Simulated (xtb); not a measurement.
# CH5BFNO (SMILES NC(O)BF) at GFN1-xTB

What is the vertical singlet–triplet gap of CH5BFNO at GFN1-xTB? 

Program for the calculation: xtb 6.7.1.

3 further runs of the same task are left out: 3 set aside as unsound or not needed.

### Step 1. The system as given

CH5BFNO has 10 atoms, charge 0, and is taken as a singlet. SMILES: `NC(O)BF`. Geometry: optimised at GFN2-xTB. This is one conformer, not always the lowest.

Bond lengths: N1–C2 1.482 Å, C2–O3 1.399 Å, C2–B4 1.585 Å, B4–F5 1.319 Å, N1–H6 1.015 Å, N1–H7 1.012 Å, C2–H8 1.102 Å, O3–H9 0.966 Å, B4–H10 1.171 Å. Some angles: N1–C2–O3 109.0°, N1–C2–B4 99.7°, O3–C2–B4 114.9°, C2–B4–F5 117.4°, N1–C2–H8 105.8°, O3–C2–H8 110.5°, B4–C2–H8 115.7°, C2–N1–H6 110.4°, C2–N1–H7 111.1°, C2–O3–H9 108.2°.

### Step 2. Energy and forces at GFN1-xTB

coord

```
$coord
     -0.787921307663      0.447524940834      2.073917729993  n
      0.003307020718     -1.055865574873     -0.153086713356  c
      2.304880056945     -2.242953731841      0.382045930616  o
      0.153351275013      1.122686290640     -2.203798606539  b
     -1.965655320313      1.775681153005     -3.344097144660  f
      0.448469803896      1.878501151445      2.389180739364  h
     -2.541643843099      1.171214457521      1.828895840674  h
     -1.496511912614     -2.470136606543     -0.446069851718  h
      2.123730910638     -3.156730799404      1.951992600432  h
      1.914840584822      2.433135769023     -2.473160168343  h
$end
```

Launch:

```
$ xtb coord --chrg 0 --grad --json --gfn 1 --parallel 1 > coord.out
```

Output:

```text
* xtb version 6.7.1
[...]
          :  # basis functions                  30          :
[...]
          :  # electrons                        30          :
[...]
          :  Hamiltonian                  GFN1-xTB          :
[...]
          :  net charge                          0          :
          :  unpaired electrons                  0          :
[...]
   *** convergence criteria satisfied after 10 iterations ***
[...]
         ::                     SUMMARY                     ::
         :::::::::::::::::::::::::::::::::::::::::::::::::::::
         :: total energy             -19.282594523474 Eh    ::
         :: gradient norm              0.028932205984 Eh/a0 ::
         :: HOMO-LUMO gap              4.235298179132 eV    ::
         ::.................................................::
         :: SCC energy               -19.411883501982 Eh    ::
         :: -> electrostatic           0.078206681781 Eh    ::
         :: repulsion energy           0.131834114612 Eh    ::
         :: dispersion energy         -0.002545136104 Eh    ::
         :: halogen bond corr.         0.000000000000 Eh    ::
         :: add. restraining           0.000000000000 Eh    ::
         :: total charge              -0.000000000000 e     ::
         :::::::::::::::::::::::::::::::::::::::::::::::::::::
[...]
        15        2.0000           -0.4115774             -11.1996 (HOMO)
        16                         -0.2559331              -6.9643 (LUMO)
[...]
     #   Z sym  total        # sym  WBO       # sym  WBO       # sym  WBO
 ---------------------------------------------------------------------------
     1   7 n    3.018 --     6 h    0.948     7 h    0.947     2 c    0.932
                             4 b    0.129
     2   6 c    3.877 --     4 b    0.968     3 o    0.967     8 h    0.966
                             1 n    0.932
     3   8 o    1.910 --     2 c    0.967     9 h    0.874
     4   5 b    3.136 --     5 f    1.069     2 c    0.968    10 h    0.948
                             1 n    0.129
     5   9 f    1.143 --     4 b    1.069
     6   1 h    0.969 --     1 n    0.948
     7   1 h    0.966 --     1 n    0.947
     8   1 h    1.013 --     2 c    0.966
     9   1 h    0.898 --     3 o    0.874
    10   1 h    0.999 --     4 b    0.948
[...]
          | TOTAL ENERGY              -19.282594523474 Eh   |
          | GRADIENT NORM               0.028932205984 Eh/α |
          | HOMO-LUMO GAP               4.235298179132 eV   |
           -------------------------------------------------
[...]
```

Standard error:

```text
normal termination of xtb
```

Run time: 0.03 s. Hardware: 1 thread of Intel Xeon Platinum 8488C (Sapphire Rapids), shared host.

### Step 3. The triplet: the charge distribution at GFN1-xTB

.CHRG

```
0
```

.UHF

```
2
```

coord is that of step 2.

Launch:

```
$ xtb --lmo --gfn 1 --molden -- coord > xtb.out 2> xtb.err
```

Output:

```text
* xtb version 6.7.1
[...]
          :  # basis functions                  30          :
[...]
          :  # electrons                        30          :
[...]
          :  Hamiltonian                  GFN1-xTB          :
[...]
          :  net charge                          0          :
          :  unpaired electrons                  2          :
[...]
   *** convergence criteria satisfied after 12 iterations ***
[...]
         ::                     SUMMARY                     ::
         :::::::::::::::::::::::::::::::::::::::::::::::::::::
         :: total energy             -19.096220772313 Eh    ::
         :: gradient norm              0.104127330546 Eh/a0 ::
         :: HOMO-LUMO gap              2.373779614661 eV    ::
         ::.................................................::
         :: SCC energy               -19.225509750821 Eh    ::
         :: -> electrostatic           0.072189560708 Eh    ::
         :: repulsion energy           0.131834114612 Eh    ::
         :: dispersion energy         -0.002545136104 Eh    ::
         :: halogen bond corr.         0.000000000000 Eh    ::
         :: add. restraining           0.000000000000 Eh    ::
         :: total charge              -0.000000000000 e     ::
         :::::::::::::::::::::::::::::::::::::::::::::::::::::
[...]
        16        1.0000           -0.2131450              -5.8000 (HOMO)
        17                         -0.1259102              -3.4262 (LUMO)
[...]
     #   Z sym  total        # sym  WBO       # sym  WBO       # sym  WBO
 ---------------------------------------------------------------------------
     1   7 n    2.846 --     6 h    0.947     7 h    0.944     2 c    0.897
     2   6 c    3.791 --     8 h    0.971     3 o    0.965     4 b    0.923
                             1 n    0.897
     3   8 o    1.904 --     2 c    0.965     9 h    0.874
     4   5 b    2.335 --     2 c    0.923     5 f    0.773    10 h    0.467
     5   9 f    0.829 --     4 b    0.773
     6   1 h    1.048 --     1 n    0.947
     7   1 h    1.011 --     1 n    0.944
     8   1 h    1.033 --     2 c    0.971
     9   1 h    0.900 --     3 o    0.874
    10   1 h    0.488 --     4 b    0.467
 ---------------------------------------------------------------------------
[...]
          | TOTAL ENERGY              -19.096220772313 Eh   |
          | GRADIENT NORM               0.104127330546 Eh/α |
          | HOMO-LUMO GAP               2.373779614661 eV   |
           -------------------------------------------------
[...]
```

Standard error:

```text
normal termination of xtb
```

It took 0.033 s on 1 thread of Intel Xeon Platinum 8488C (Sapphire Rapids), shared host.

Atomic charges (e):

```csv
atom,Mulliken
N1,-0.388
C2,+0.332
O3,-0.551
B4,+0.108
F5,-0.295
H6,+0.196
H7,+0.207
H8,+0.044
H9,+0.353
H10,-0.007
```

### Step 4. Summary of results

Level: GFN1-xTB.

```
                                        quantity         value
                           singlet: total energy  -19.28259 Eh
                          singlet: dipole moment        2.08 D
                            singlet: HOMO energy     -11.20 eV
                            singlet: LUMO energy      -6.96 eV
                          singlet: HOMO–LUMO gap       4.24 eV
                      singlet: dispersion energy  -6.68 kJ/mol
               singlet: largest force on an atom    1.134 eV/Å
                           triplet: total energy  -19.09622 Eh
                          triplet: dipole moment        4.23 D
            triplet: HOMO energy (partly filled)      -5.80 eV
                            triplet: LUMO energy      -3.43 eV
                      triplet: dispersion energy  -6.68 kJ/mol
vertical energy of the triplet above the singlet      5.071 eV
```

The method runs without spin polarisation, so open shells lack the exchange term that lowers high spin: such gaps come out too high and can have the wrong sign. The largest force (singlet) is 1.13 eV/Å: the shape isn't a stationary point for this species at this level. At this shape the triplet lies 5.07 eV (117 kcal/mol) above the singlet. Mulliken charges (triplet) run from -0.55 on O3 to +0.35 on H9.
